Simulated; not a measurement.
# Ga2SnSe2: from a guess to a relaxed structure

Aim: relax a trial structure of Ga2SnSe2 and see where it ends.

Program: an electronic-structure code. Level of theory: DFT PBE, scalar-relativistic, plane waves, PAW. These are calculated values, not measurements.

1 further run of the same task is left out (it didn't finish).

### Step 1. The starting structure

Symmetry: P4/mmm, No. 123, tetragonal system. Conventional cell: a = 4.212 Å, b = 4.212 Å, c = 8.262 Å, α = 90.00°, β = 90.00°, γ = 90.00°. Ga (site symmetry 4mm) is surrounded by 1 Ga at 2.61 Å and 1 Sn at 2.83 Å and 4 Se at 2.99 Å. Sn (site symmetry 4/mmm) is surrounded by 2 Ga at 2.83 Å. Se (site symmetry 4mm) has 1 Se at 2.03 Å and 4 Ga at 2.99 Å in its first shell of neighbours.

Structure file:

```
Ga Sn Se
1.0
     4.21239    0.00000    0.00000
     0.00000    4.21239    0.00000
     0.00000    0.00000    8.26191
Ga Sn Se
2 1 2
Direct
  0.00000 0.00000 0.65778
  0.00000 0.00000 0.34222
  0.00000 0.00000 0.00000
  0.50000 0.50000 0.37711
  0.50000 0.50000 0.62289
```

Recipe of the guess: random cell by space group and Wyckoff sites (P4/mmm, No. 123). The dimensions are guesses.

### Step 2. A first look at the guess

File input.yaml:

```yaml
crystal:
  lattice:
    - [4.21239101, 0.0, 0.0]
    - [0.0, 4.21239101, 0.0]
    - [0.0, 0.0, 8.26191136]
  atoms:
    - { symbol: Ga, position: [0.0, 0.0, 0.65778452] }
    - { symbol: Ga, position: [0.0, 0.0, 0.34221548] }
    - { symbol: Sn, position: [0.0, 0.0, 0.0] }
    - { symbol: Se, position: [0.5, 0.5, 0.37710999] }
    - { symbol: Se, position: [0.5, 0.5, 0.62289001] }
basis:
  ecutwfc: 420
kpoints:
  mp_grid: { grid: [4, 4, 2] }
hamiltonian:
  xc: pbe
scf:
  occupations: { method: gaussian, width: 0.1 }
  lower_state_search: "off"
output:
  forces: true
  stress: true
  eigenvalues: true
```

Run with:

```console
> dft run input.yaml --threads 1 --pin off --max-ram 2560MiB --backend cpu --events-out ev --progress --plain --runs-dir out
```

Log, shortened:

```text
[...]
SCF converged after 8 iterations
Free energy (F): -24527.018327 eV
[...]
E sigma→0 (E₀):  -24527.013668 eV
Entropy (-TS):   -0.009317 eV (-1.863 meV/atom)
Fermi energy:    6.611404 eV
[...]
--- Forces (eV/Å), atoms counted from 1 ---
  atom   1  Ga     0.00000000     0.00000000     0.91566602
  atom   2  Ga     0.00000000     0.00000000    -0.91566602
  atom   3  Sn     0.00000000     0.00000000     0.00000000
  atom   4  Se     0.00000000     0.00000000    -8.18306333
  atom   5  Se     0.00000000     0.00000000     8.18306333
[...]
--- Stress (GPa, compression-positive) ---
       -3.469385       0.000000       0.000000
        0.000000      -3.469385       0.000000
        0.000000       0.000000      17.834982
  P = ⅓ Tr σ = 3.6321 GPa (36.321 kbar)
--- Band table (eV; the first three rows and the last of 12) ---
[...]
```

Run time: 10 s. Hardware: 1 thread of AMD EPYC (Zen 3), shared host; peak memory 0.45 GiB.

The probe gives pressure 3.6 GPa, largest force 8.18 eV/Å, gap on this mesh none (metal). A guess like this is first relaxed loosely on the coarse mesh.

### Step 3. A loose first relaxation

input.yaml, as its differences from that of step 2:

```diff
@@ -24 +24,6 @@
   eigenvalues: true
+relax:
+  adjacent_minimum: "off"
+  f_tol: 0.04
+  max_steps: 70
+  cell: { stress_tol: 0.4 }
```

Run with:

```console
> dft run input.yaml --threads 1 --pin off --max-ram 2560MiB --backend cpu --events-out ev --progress --plain --runs-dir out
```

Log:

```text
Warning: RAYON_NUM_THREADS=1 ignored (pool sized by the plan → 1); use --threads N
Engine: dft, x86_64-unknown-linux-gnu
Pseudopotentials: kind: paw
Pseudopotential: Ga, paw, valence charge 13, recommended cutoff 420 eV (normal), Ga.paw
Pseudopotential: Sn, paw, valence charge 14, recommended cutoff 420 eV (normal), Sn.paw
Pseudopotential: Se, paw, valence charge 16, recommended cutoff 420 eV (normal), Se.paw
Functional definition: PBE
  parameter kappa = 0.804
  parameter beta = 0.06672455060314922
  exchange = pbe_x(kappa = kappa, mu = beta*pi^2/3)
  correlation = pbe_c(beta = beta)
Crystal: 5 atoms, lattice volume = 146.601 Å³
Basis set: ecut = 420 eV, 2831 PW (Γ), exchange–correlation on 60×60×120 points (8 copies of the dense FFT grid, shifted against one another)
Bands: 44, of which v1, the nominal top of the filled ones, is band 36 counted from 1 (35 counted from 0)
Symmetry: 16 space group operations
Space group: P4/mmm (ITA 123), of the structure as read, at distance tolerance 5.3e-5 Å
k-points: 12 of 32
Non-local potential: Ga, projectors of the file, l = 0: 2, l = 1: 2, l = 2: 3, l = 3: 1
Non-local potential: Sn, projectors of the file, l = 0: 2, l = 1: 2, l = 2: 2, l = 3: 2
Non-local potential: Se, projectors of the file, l = 0: 2, l = 1: 2, l = 2: 3, l = 3: 1
PAW form: soft (Blöchl's): semilocal exchange-correlation on the pseudo side does not see the compensation charge
PAW one-centre angular grid: Ga, 590 points (default); XC on 64 Gauss nodes
PAW one-centre angular grid: Sn, 590 points (default); XC on 64 Gauss nodes
PAW one-centre angular grid: Se, 590 points (default); XC on 64 Gauss nodes
Initial density: superposition of atomic densities (neutral atoms: chi_scale 0, normalization atom), corrected by the library's trained network
Initial wavefunctions: pseudopotential atomic-orbital guess
Functional: x = pbe(κ = 0.804, μ = 0.2195149727645171), c = pbe(β = 0.06672455060314922)
SCF iter   1: F=—  HF=-24527.019900 eV  |F-HF|=—  |Δ(HF+E_count)|=         —  Δρ=2.31e-3  dr2=1.42e-2  ethr=1.77e-3  ⟨swp⟩=7.0  Hψ=2128  notcnv=0  defer=1
preconditioner: auto → LDOS  [insulator: Δε(μ)=0.193 eV  Ē_g=15.385 eV  σ=0.100 eV  W_gap=0.56  n_scr=38 (ndim 8)  ℏωp=22.1 eV  f_vac=0.073  D(μ)=1.85/eV (n_scr^D=6)  ε∞_Penn≈3.1  β→1.0]
SCF iter   2: F=—  HF=-24527.020817 eV  |F-HF|=—  |Δ(HF+E_count)|=   9.17e-4  Δρ=1.30e-3  dr2=9.86e-3  ethr=1.97e-5  ⟨swp⟩=2.3  Hψ=936  notcnv=0  defer=11
SCF iter   3: F=—  HF=-24527.018440 eV  |F-HF|=—  |Δ(HF+E_count)|=   2.38e-3  Δρ=3.94e-4  dr2=6.83e-4  ethr=1.37e-5  ⟨swp⟩=2.0  Hψ=742  notcnv=0  defer=11
SCF iter   4: F=—  HF=-24527.018340 eV  |F-HF|=—  |Δ(HF+E_count)|=   9.96e-5  Δρ=1.12e-4  dr2=2.90e-5  ethr=9.48e-7  ⟨swp⟩=2.1  Hψ=663  notcnv=0  defer=11
SCF iter   5: F=—  HF=-24527.018330 eV  |F-HF|=—  |Δ(HF+E_count)|=   1.05e-5  Δρ=8.21e-5  dr2=7.49e-6  ethr=4.03e-8  ⟨swp⟩=2.0  Hψ=832  notcnv=0  defer=9
SCF iter   6: F=—  HF=-24527.018326 eV  |F-HF|=—  |Δ(HF+E_count)|=   3.68e-6  Δρ=1.82e-5  dr2=7.87e-7  ethr=1.04e-8  ⟨swp⟩=2.0  Hψ=740  notcnv=0  defer=9
SCF iter   7: F=—  HF=-24527.018327 eV  |F-HF|=—  |Δ(HF+E_count)|=   4.48e-7  Δρ=7.41e-6  dr2=1.25e-7  ethr=1.09e-9  ⟨swp⟩=2.0  Hψ=814  notcnv=0  defer=9
SCF iter   8: F=-24527.018327 eV  HF=-24527.018327 eV  |F-HF|=7.59e-9  |Δ(HF+E_count)|=   9.66e-8  Δρ=1.97e-6  dr2=7.58e-9  ethr=1.39e-10  ⟨swp⟩=8.6  Hψ=2093  notcnv=0
SCF 1 converged in 8 iterations: F = -24527.018327 eV  dr2 = 7.58e-9
relax step   1: F+E_penalty+E_count = -24527.01832677 eV  Δ(F+E_penalty+E_count) = +0.000e0 eV  max|allowed force component| = 8.183e0 eV/Å  Δτ_max = 0.0000 Å  P = +3.632 GPa  Ω = 146.601 Å³  (8 SCF iters, dr2 threshold 1.00e-7 eV, accepted)
Crystal: 5 atoms, lattice volume = 141.756 Å³
Basis set: ecut = 420 eV, 2763 PW (Γ), exchange–correlation on 60×60×120 points (8 copies of the dense FFT grid, shifted against one another)
Initial density: handed on by an earlier stage of this run
Initial wavefunctions: those handed on with the density
iter 1 solved again at ethr=4.61e-4 eV; its pass at ethr=3.10e-3 eV (dr2=3.32e-1 eV) is discarded
SCF iter   1: F=—  HF=-24528.410599 eV  |F-HF|=—  |Δ(HF+E_count)|=         —  Δρ=1.07e-2  dr2=3.33e-1  ethr=4.61e-4  ⟨swp⟩=1.0  Hψ=2444  notcnv=0
preconditioner: auto → LDOS  [insulator: Δε(μ)=0.114 eV  Ē_g=15.245 eV  σ=0.100 eV  W_gap=0.58  n_scr=38 (ndim 8)  ℏωp=22.5 eV  f_vac=0.038  D(μ)=2.02/eV (n_scr^D=8)  ε∞_Penn≈3.2  β→1.0]
SCF iter   2: F=—  HF=-24528.412787 eV  |F-HF|=—  |Δ(HF+E_count)|=   2.19e-3  Δρ=7.91e-3  dr2=2.43e-1  ethr=4.61e-4  ⟨swp⟩=3.1  Hψ=1137  notcnv=0
SCF iter   3: F=—  HF=-24528.348815 eV  |F-HF|=—  |Δ(HF+E_count)|=   6.40e-2  Δρ=1.16e-3  dr2=7.77e-3  ethr=3.37e-4  ⟨swp⟩=3.1  Hψ=939  notcnv=0  defer=36
SCF iter   4: F=—  HF=-24528.347936 eV  |F-HF|=—  |Δ(HF+E_count)|=   8.79e-4  Δρ=2.62e-4  dr2=1.43e-4  ethr=1.08e-5  ⟨swp⟩=2.0  Hψ=640  notcnv=0  defer=36
SCF iter   5: F=—  HF=-24528.347949 eV  |F-HF|=—  |Δ(HF+E_count)|=   1.36e-5  Δρ=1.39e-4  dr2=2.75e-5  ethr=1.98e-7  ⟨swp⟩=2.0  Hψ=924  notcnv=0  defer=36
SCF iter   6: F=—  HF=-24528.347939 eV  |F-HF|=—  |Δ(HF+E_count)|=   1.06e-5  Δρ=5.05e-5  dr2=5.46e-6  ethr=3.82e-8  ⟨swp⟩=2.1  Hψ=855  notcnv=0  defer=35
SCF iter   7: F=—  HF=-24528.347939 eV  |F-HF|=—  |Δ(HF+E_count)|=   1.56e-8  Δρ=1.77e-5  dr2=6.59e-7  ethr=7.58e-9  ⟨swp⟩=2.0  Hψ=747  notcnv=0  defer=35
SCF iter   8: F=-24528.347939 eV  HF=-24528.347939 eV  |F-HF|=2.48e-9  |Δ(HF+E_count)|=   5.50e-7  Δρ=3.84e-6  dr2=3.71e-8  ethr=6.94e-10  ⟨swp⟩=9.5  Hψ=2406  notcnv=0
SCF 2 converged in 8 iterations: F = -24528.347939 eV  dr2 = 3.71e-8
relax step   2: F+E_penalty+E_count = -24528.34793947 eV  Δ(F+E_penalty+E_count) = -1.330e0 eV  max|allowed force component| = 1.746e-1 eV/Å  Δτ_max = 0.1972 Å  P = -2.586 GPa  Ω = 141.756 Å³  energy of the carried Pulay correction = +6.391e-4 eV  (8 SCF iters, dr2 threshold 5.00e-7 eV, accepted)
Crystal: 5 atoms, lattice volume = 127.626 Å³
Basis set: ecut = 420 eV, 2507 PW (Γ), exchange–correlation on 60×60×120 points (8 copies of the dense FFT grid, shifted against one another)
iter 1 solved again at ethr=2.00e-4 eV; its pass at ethr=3.10e-3 eV (dr2=1.44e-1 eV) is discarded
SCF iter   1: F=—  HF=-24528.503513 eV  |F-HF|=—  |Δ(HF+E_count)|=         —  Δρ=5.92e-3  dr2=1.43e-1  ethr=2.00e-4  ⟨swp⟩=1.5  Hψ=2706  notcnv=0
preconditioner: auto → LDOS  [insulator: Δε(μ)=0.259 eV  Ē_g=15.587 eV  σ=0.100 eV  W_gap=0.56  n_scr=38 (ndim 8)  ℏωp=23.7 eV  f_vac=0.022  D(μ)=2.65/eV (n_scr^D=16)  ε∞_Penn≈3.3  β→1.0]
SCF iter   2: F=—  HF=-24528.477726 eV  |F-HF|=—  |Δ(HF+E_count)|=   2.58e-2  Δρ=2.33e-3  dr2=8.80e-3  ethr=1.98e-4  ⟨swp⟩=2.1  Hψ=712  notcnv=0
SCF iter   3: F=—  HF=-24528.475848 eV  |F-HF|=—  |Δ(HF+E_count)|=   1.88e-3  Δρ=9.73e-4  dr2=2.78e-3  ethr=1.22e-5  ⟨swp⟩=2.0  Hψ=1031  notcnv=0  defer=1
SCF iter   4: F=—  HF=-24528.474984 eV  |F-HF|=—  |Δ(HF+E_count)|=   8.64e-4  Δρ=2.90e-4  dr2=1.49e-4  ethr=3.86e-6  ⟨swp⟩=2.0  Hψ=936  notcnv=0  defer=1
SCF iter   5: F=—  HF=-24528.474976 eV  |F-HF|=—  |Δ(HF+E_count)|=   7.48e-6  Δρ=1.64e-4  dr2=2.01e-5  ethr=2.07e-7  ⟨swp⟩=2.0  Hψ=935  notcnv=0  defer=1
SCF iter   6: F=—  HF=-24528.474964 eV  |F-HF|=—  |Δ(HF+E_count)|=   1.18e-5  Δρ=4.93e-5  dr2=2.63e-6  ethr=2.79e-8  ⟨swp⟩=2.0  Hψ=747  notcnv=0  defer=1
SCF iter   7: F=-24528.474964 eV  HF=-24528.474965 eV  |F-HF|=1.06e-7  |Δ(HF+E_count)|=   1.12e-7  Δρ=1.75e-5  dr2=2.57e-7  ethr=6.94e-10  ⟨swp⟩=9.1  Hψ=2602  notcnv=0
SCF 3 converged in 7 iterations: F = -24528.474964 eV  dr2 = 2.57e-7
relax step   3: F+E_penalty+E_count = -24528.47496444 eV  Δ(F+E_penalty+E_count) = -1.270e-1 eV  max|allowed force component| = 3.023e-1 eV/Å  Δτ_max = 0.0212 Å  P = +0.341 GPa  Ω = 127.626 Å³  energy of the carried Pulay correction = +2.632e-3 eV  (7 SCF iters, dr2 threshold 5.00e-7 eV, accepted)
[... 11 lines left out ...]
relax step   4: F+E_penalty+E_count = -24528.48209632 eV  Δ(F+E_penalty+E_count) = -7.132e-3 eV  max|allowed force component| = 2.137e-1 eV/Å  Δτ_max = 0.0116 Å  P = +0.131 GPa  Ω = 128.196 Å³  energy of the carried Pulay correction = +2.548e-3 eV  (6 SCF iters, dr2 threshold 5.00e-7 eV, accepted)
[... 10 lines left out ...]
relax step   5: F+E_penalty+E_count = -24528.48572778 eV  Δ(F+E_penalty+E_count) = -3.631e-3 eV  max|allowed force component| = 9.539e-2 eV/Å  Δτ_max = 0.0221 Å  P = +0.070 GPa  Ω = 127.805 Å³  energy of the carried Pulay correction = +2.606e-3 eV  (5 SCF iters, dr2 threshold 5.00e-7 eV, accepted)
[... 9 lines left out ...]
relax step   6: F+E_penalty+E_count = -24528.48616361 eV  Δ(F+E_penalty+E_count) = -4.358e-4 eV  max|allowed force component| = 9.240e-2 eV/Å  Δτ_max = 0.0144 Å  P = -0.122 GPa  Ω = 127.224 Å³  energy of the carried Pulay correction = +2.692e-3 eV  (5 SCF iters, dr2 threshold 5.00e-7 eV, accepted)
[... 9 lines left out ...]
relax step   7: F+E_penalty+E_count = -24528.48769824 eV  Δ(F+E_penalty+E_count) = -1.535e-3 eV  max|allowed force component| = 1.005e-2 eV/Å  Δτ_max = 0.0069 Å  P = +0.032 GPa  Ω = 127.298 Å³  energy of the carried Pulay correction = +2.681e-3 eV  (5 SCF iters, dr2 threshold 5.00e-7 eV, accepted)
Basis set: ecut = 420 eV, 2483 PW (Γ), exchange–correlation on 54×54×120 points (8 copies of the dense FFT grid, shifted against one another)
Initial wavefunctions: pseudopotential atomic-orbital guess (no wavefunctions were taken with the density)
iter 1 solved again at ethr=1.49e-7 eV; its pass at ethr=3.10e-3 eV (dr2=1.08e-4 eV) is discarded
SCF iter   1: F=—  HF=-24528.485018 eV  |F-HF|=—  |Δ(HF+E_count)|=         —  Δρ=1.29e-4  dr2=6.64e-6  ethr=1.49e-7  ⟨swp⟩=3.0  Hψ=3274  notcnv=0
preconditioner: auto → LDOS  [insulator: Δε(μ)=0.244 eV  Ē_g=15.497 eV  σ=0.100 eV  W_gap=0.75  n_scr=38 (ndim 8)  ℏωp=23.7 eV  f_vac=0.021  D(μ)=1.16/eV (n_scr^D=2)  ε∞_Penn≈3.3  β→1.0]
SCF iter   2: F=—  HF=-24528.485082 eV  |F-HF|=—  |Δ(HF+E_count)|=   6.37e-5  Δρ=9.68e-5  dr2=5.90e-6  ethr=9.23e-9  ⟨swp⟩=2.2  Hψ=965  notcnv=0
SCF iter   3: F=—  HF=-24528.485075 eV  |F-HF|=—  |Δ(HF+E_count)|=   6.29e-6  Δρ=5.28e-5  dr2=2.53e-6  ethr=8.20e-9  ⟨swp⟩=2.2  Hψ=963  notcnv=0
SCF iter   4: F=—  HF=-24528.485073 eV  |F-HF|=—  |Δ(HF+E_count)|=   2.63e-6  Δρ=1.51e-5  dr2=1.89e-7  ethr=3.51e-9  ⟨swp⟩=2.0  Hψ=774  notcnv=0
SCF iter   5: F=—  HF=-24528.485073 eV  |F-HF|=—  |Δ(HF+E_count)|=   2.50e-7  Δρ=2.30e-6  dr2=6.26e-9  ethr=2.62e-10  ⟨swp⟩=2.0  Hψ=955  notcnv=0
SCF iter   6: F=-24528.485073 eV  HF=-24528.485073 eV  |F-HF|=1.60e-10  |Δ(HF+E_count)|=   5.60e-9  Δρ=3.19e-7  dr2=1.66e-10  ethr=4.44e-12  ⟨swp⟩=5.1  Hψ=1960  notcnv=0
SCF 8 converged in 6 iterations: F = -24528.485073 eV  dr2 = 1.66e-10
relax step   8: F+E_penalty+E_count = -24528.48507255 eV  Δ(F+E_penalty+E_count) = +2.626e-3 eV  max|allowed force component| = 9.760e-3 eV/Å  Δτ_max = 0.0000 Å  P = +0.029 GPa  Ω = 127.298 Å³  stress off target by 4.02e-2 GPa  SCF on the basis re-selected at this cell (its energy is not comparable with the rows above)  (6 SCF iters)
basis re-selected at this cell: Δ(F+E_penalty+E_count) = +2.626e-3 eV, ΔP = -0.003 GPa vs the last step (what re-selecting the basis moved, of the pressure what is left beyond the Pulay correction that the steps carried, after the strain that the cell walked since its last selection, with what the two solves' SCF thresholds leave and, on support functions, any second-order correction that the steps lacked; it is no measure of the basis error at this ecutwfc). The dense FFT grid was sized anew with the basis: this SCF ran on 27×27×60 points, the steps before it on 30×30×60, so part of this shift can come from that change (see relax.cell in the input reference). This SCF's stress stands 4.02e-2 GPa from its target on what of the cell is left free (relax.cell.stress_tol is 4.00e-1 GPa) and its largest allowed force component is 9.76e-3 eV/Å (relax.f_tol is 4.00e-2 eV/Å): within both
SCF converged after 6 iterations
Free energy (F): -24528.485073 eV
Harris-Foulkes:  -24528.485073 eV  (|F-HF|=1.60e-10)
Internal energy: -24528.479254 eV  (E = F + TS)
E sigma→0 (E₀):  -24528.482163 eV
Entropy (-TS):   -0.005819 eV (-1.164 meV/atom)
Fermi energy:    8.185077 eV
--- Per-component energies (eV) ---
  E_band       = -1016.744942
  E_kinetic    = 649.275145
  E_local      = -10831.849134  (includes V_loc(G=0)·N_el)
  E_nonlocal   = -376.601409
  E_hartree    = 5339.901115
  E_xc         = -727.695133
  E_vxc        = -405.829356  (∫ρ·V_xc dr)
  E_paw        = -11931.343693  (= ΣΔE_a)
  E_vpaw       = -731.540573  (= ΣTr[D̂ρ^β])
  E_aug_tail   = -0.001412  (compensation charges beyond the density's cutoff)
  E_ewald      = -6650.164732
  E_smearing   = -0.005819  (= −TS)
  E_closure    = 0.000000  (closes the sum)
  Σ components = -24528.485073   (vs F -24528.485073, Δ=0.00e0)
--- Forces (eV/Å), atoms counted from 1 ---
  atom   1  Ga    -0.00000000     0.00000000     0.00976000
  atom   2  Ga     0.00000000     0.00000000    -0.00976000
  atom   3  Sn     0.00000000     0.00000000     0.00000000
  atom   4  Se     0.00000000     0.00000000    -0.00035786
  atom   5  Se    -0.00000000     0.00000000     0.00035786
  max |Σ_I F_I| component: 1.73e-18 eV/Å
--- Stress (GPa, compression-positive) ---
        0.023745      -0.000000       0.000000
       -0.000000       0.023745       0.000000
        0.000000       0.000000       0.040224
  P = ⅓ Tr σ = 0.0292 GPa (0.292 kbar)
--- Band table (eV; the first three rows and the last of 12) ---
  k-point 0: bands = ["-40.3150", "-40.2676", "-40.2523", "-40.2523", "-40.2385", "-40.2385", "-40.1177", "-40.1164", "-40.1163", "-40.1150", "-13.4004", "-13.3726", "-13.3040", "-13.2834", "-13.2834", "-7.0704", "-6.7608", "-6.7558", "-6.7410", "-6.7401", "-6.7401", "-6.7387", "-6.6605", "-6.6197", "-6.6197", "-6.6064", "-4.6597", "0.0066", "3.0082", "3.9472", "3.9583", "4.4900", "4.4900", "6.1006", "6.1006", "7.8078", "10.3248", "10.5463", "10.5463", "11.5676", "11.7057", "13.6633", "14.1105", "14.1105"]
  k-point 1: bands = ["-40.3150", "-40.2676", "-40.2523", "-40.2523", "-40.2385", "-40.2385", "-40.1177", "-40.1164", "-40.1163", "-40.1150", "-13.4004", "-13.3726", "-13.3038", "-13.2834", "-13.2834", "-7.0714", "-6.7609", "-6.7558", "-6.7409", "-6.7387", "-6.7381", "-6.7381", "-6.6555", "-6.6218", "-6.6218", "-6.5988", "-4.7103", "0.4533", "2.1559", "3.1136", "4.5220", "4.5220", "6.0085", "6.0201", "6.0201", "7.3612", "8.8858", "10.7879", "10.7879", "11.8415", "13.0282", "13.8320", "13.8320", "13.9748"]
  k-point 2: bands = ["-40.3150", "-40.2676", "-40.2524", "-40.2523", "-40.2385", "-40.2385", "-40.1178", "-40.1165", "-40.1162", "-40.1149", "-13.3907", "-13.3760", "-13.3000", "-13.2875", "-13.2831", "-6.9403", "-6.7687", "-6.7588", "-6.7512", "-6.7491", "-6.7393", "-6.7339", "-6.6269", "-6.6194", "-6.6181", "-6.5043", "-4.4801", "0.0094", "1.6825", "2.5982", "3.8136", "4.9273", "6.1746", "6.5135", "6.7625", "8.2328", "8.6947", "10.3018", "10.4984", "10.9212", "11.5764", "12.1495", "13.1889", "13.2412"]
  k-point 11: bands = ["-40.3149", "-40.2674", "-40.2524", "-40.2524", "-40.2386", "-40.2386", "-40.1179", "-40.1166", "-40.1158", "-40.1146", "-13.3876", "-13.3595", "-13.2907", "-13.2907", "-13.2897", "-7.1099", "-6.8666", "-6.8411", "-6.7481", "-6.7481", "-6.7211", "-6.7068", "-6.6271", "-6.6271", "-6.5665", "-5.6336", "-3.7504", "1.4444", "1.8524", "2.4521", "2.4521", "3.9200", "3.9539", "3.9539", "6.0270", "6.8512", "7.8579", "7.8579", "8.6268", "12.1002", "12.1002", "13.8819", "14.9949", "14.9949"]
--- Relaxed structure (7 steps of the walk, 7 accepted, 1 SCFs on fresh bases) ---
  F+E_penalty+E_count = -24528.48507255 eV   max|allowed force component| = 9.760e-3 eV/Å   (the final SCF, on the basis selected at the relaxed cell)
  cell:  # Å, volume = 127.2981 Å³
    - [3.963164748562314, 1.1539432852574904e-34, 0.0]
    - [-3.846477617524968e-35, 3.963164748562314, 0.0]
    - [0.0, 0.0, 8.104715727044214]
  atoms:
    - { symbol: Ga, position: [3.320993501566199e-35, -3.5585262446198724e-36, 0.6616419298647706] }
    - { symbol: Ga, position: [5.888311683067362e-35, -8.916407666883167e-36, 0.3383580701352296] }
    - { symbol: Sn, position: [2.3363934922016144e-34, 6.666097469532585e-36, 6.718923601627439e-19] }
    - { symbol: Se, position: [0.5, 0.5, 0.3458209424628695] }
    - { symbol: Se, position: [0.5, 0.5, 0.6541790575371309] }
```

Wall time 86 s (1 thread of AMD EPYC (Zen 3), shared host); peak memory 0.47 GiB.

Relaxation path:

| step | E - E(step 1) (eV/cell) | largest force component (eV/Å) | pressure (GPa) | volume (Å³) |
| --- | --- | --- | --- | --- |
| 1 | 0.0000 | 8.1831 | 3.63 | 146.60 |
| 2 | -1.3296 | 0.1746 | -2.59 | 141.76 |
| 3 | -1.4566 | 0.3023 | 0.34 | 127.63 |
| 4 | -1.4638 | 0.2137 | 0.13 | 128.20 |
| 5 | -1.4674 | 0.0954 | 0.07 | 127.81 |
| 6 | -1.4678 | 0.0924 | -0.12 | 127.22 |
| 7 | -1.4694 | 0.0100 | 0.03 | 127.30 |
| 8 | -1.4667 | 0.0098 | 0.03 | 127.30 |

Step 1 is the start. Step 8 repeats the geometry before it on a plane-wave basis chosen anew for that cell, so its energy need not be comparable with the rows above.

|  | before | after | change |
| --- | --- | --- | --- |
| a (Å) | 4.212 | 3.963 | -5.9 % |
| b (Å) | 4.212 | 3.963 | -5.9 % |
| c (Å) | 8.262 | 8.105 | -1.9 % |
| volume (Å³/atom) | 29.32 | 25.46 | -13.2 % |
| shortest distance (Å) | 2.031 | 2.499 | +23.1 % |
| space group (0.01 Å) | P4/mmm | P4/mmm | same |

Forces and stress were held to the start's 16 operations: a distortion of lower symmetry was not tested.

(Continued in part 2 of 2.)
